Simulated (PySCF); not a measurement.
**C2H2FGe (SMILES C#[C][GeH][F]): UMP2/ANO-RCC-VDZ (sfX2C)**

What is the vertical ionisation energy of C2H2FGe at UMP2/ANO-RCC-VDZ (sfX2C)? The job is set up through a Python script.

The calculation is run with PySCF 2.14.0.

1 further run of the same task is left out (it didn't finish).

## (1) The structure to begin with

C2H2FGe: 6 atoms, total charge 0, spin state doublet. As SMILES, `C#[C][GeH][F]`. The coordinates come from a PBE0-D4/def2-TZVP relaxation.

Bond lengths: C1–C2 1.208 Å, C2–Ge3 1.890 Å, Ge3–F4 1.742 Å, C1–H5 1.066 Å, Ge3–H6 1.546 Å. Angles: C1–C2–Ge3 172.4°, C2–Ge3–F4 106.6°, C2–C1–H5 178.7°, C2–Ge3–H6 112.0°, F4–Ge3–H6 106.4°.

## (2) A single-point energy at UMP2/ANO-RCC-VDZ (sfX2C)

The input, start.xyz:

```xyz
6

C     -0.259200     0.074500    -1.769000
C      0.006200     0.034600    -0.591400
Ge     0.661100    -0.021100     1.180400
F     -0.021800    -1.442400     1.919600
H     -0.516900     0.107000    -2.803300
H      0.172500     1.183400     2.017600
```

The input, calc.py:

```python
from pyscf import gto, scf, mp

system = gto.M(
    atom='start.xyz',
    verbose=4,
    spin=1,
    basis='ano-rcc-vdz',
    max_memory=1860,
    charge=0,
)

myscf = scf.UHF(system)
myscf = myscf.sfx2c1e()
myscf.conv_tol = 1e-10
myscf.kernel()
if not myscf.converged:
    myscf = myscf.newton().run(myscf.mo_coeff, myscf.mo_occ)

pt = mp.MP2(myscf, frozen=12).run()
energy = pt.e_tot
print('E = %.10f Eh' % energy)
```

Command:

```bash
OMP_NUM_THREADS=1 python calc.py
```

Log:

```text
PySCF version 2.14.0

[... 130 lines left out ...]
converged SCF energy = -2273.48212536338  <S^2> = 0.84036591  2S+1 = 2.0884118
[... 1 line left out ...]
******** <class 'pyscf.mp.ump2.UMP2'> ********
nocc = (np.int64(16), np.int64(15)), nmo = (41, 41)
frozen orbitals 12
E(UMP2) = -2273.8277288619  E_corr = -0.345603498522677
E(SCS-UMP2) = -2273.81839074318  E_corr = -0.336265379796455
E_corr(same-spin) = -0.0905294058816427
E_corr(oppo-spin) = -0.255074092641034
E = -2273.8277288619 Eh
```

Run time: 7.2 s. Hardware: 1 thread of Intel Xeon Platinum 8488C (Sapphire Rapids), shared host; peak memory 0.17 GiB.

## (3) The singlet cation, same level

The input, input.py:

```python
from pyscf import gto, mp

mol = gto.M(
    atom='''
C     -0.489817     0.140785    -3.342926
C      0.011716     0.065385    -1.117584
Ge     1.249298    -0.039873     2.230633
F     -0.041196    -2.725741     3.627518
H     -0.976799     0.202201    -5.297469
H      0.325978     2.236302     3.812711
''',
    charge=1,
    max_memory=1860,
    verbose=4,
    unit='bohr',
    basis='ano-rcc-vdz',
)

mf = mol.RHF()
mf = mf.x2c()
mf.conv_tol = 1e-10
mf.kernel()
if not mf.converged:
    mf = mf.newton().run(mf.mo_coeff, mf.mo_occ)

pt = mp.MP2(mf, frozen=12).run()
etot = pt.e_tot
print('Final energy', etot)
```

Command:

```bash
OMP_NUM_THREADS=1 python input.py
```

Log:

```text
PySCF version 2.14.0

[... 72 lines left out ...]
converged SCF energy = -2273.14063305239
[... 1 line left out ...]
******** <class 'pyscf.mp.mp2.RMP2'> ********
nocc = 15, nmo = 41
frozen orbitals 12
E(RMP2) = -2273.50629066161  E_corr = -0.365657609218577
E(SCS-RMP2) = -2273.49763900207  E_corr = -0.357005949677067
E_corr(same-spin) = -0.0943652092906446
E_corr(oppo-spin) = -0.271292399927932
Final energy -2273.5062906616104
```

It took 6.6 s on 1 thread of Intel Xeon Platinum 8488C (Sapphire Rapids), shared host; peak memory 0.17 GiB.

## (4) Results

Level: UMP2/ANO-RCC-VDZ (sfX2C), 12 core orbitals frozen.

```
                                                                   quantity           value
                                              doublet C2H2FGe: total energy  -2273.82773 Eh
                      doublet C2H2FGe: dipole moment (Hartree–Fock density)          3.68 D
doublet C2H2FGe: HOMO energy (Hartree–Fock orbitals) (highest over α and β)       -10.06 eV
 doublet C2H2FGe: LUMO energy (Hartree–Fock orbitals) (lowest over α and β)         0.01 eV
              doublet C2H2FGe: correlation energy (12 core orbitals frozen)      -345.6 mEh
                         doublet C2H2FGe: ⟨S²⟩ of the reference determinant           0.840
                                               singlet cation: total energy  -2273.50629 Eh
                        singlet cation: HOMO energy (Hartree–Fock orbitals)       -17.45 eV
                        singlet cation: LUMO energy (Hartree–Fock orbitals)        -8.44 eV
                      singlet cation: HOMO–LUMO gap (Hartree–Fock orbitals)         9.01 eV
               singlet cation: correlation energy (12 core orbitals frozen)      -365.7 mEh
                         vertical ionisation energy (to the singlet cation)        8.747 eV
```

Removing an electron at fixed nuclei costs 8.75 eV (844 kJ/mol). Only the singlet of the ionised species was computed; a triplet could lie lower.
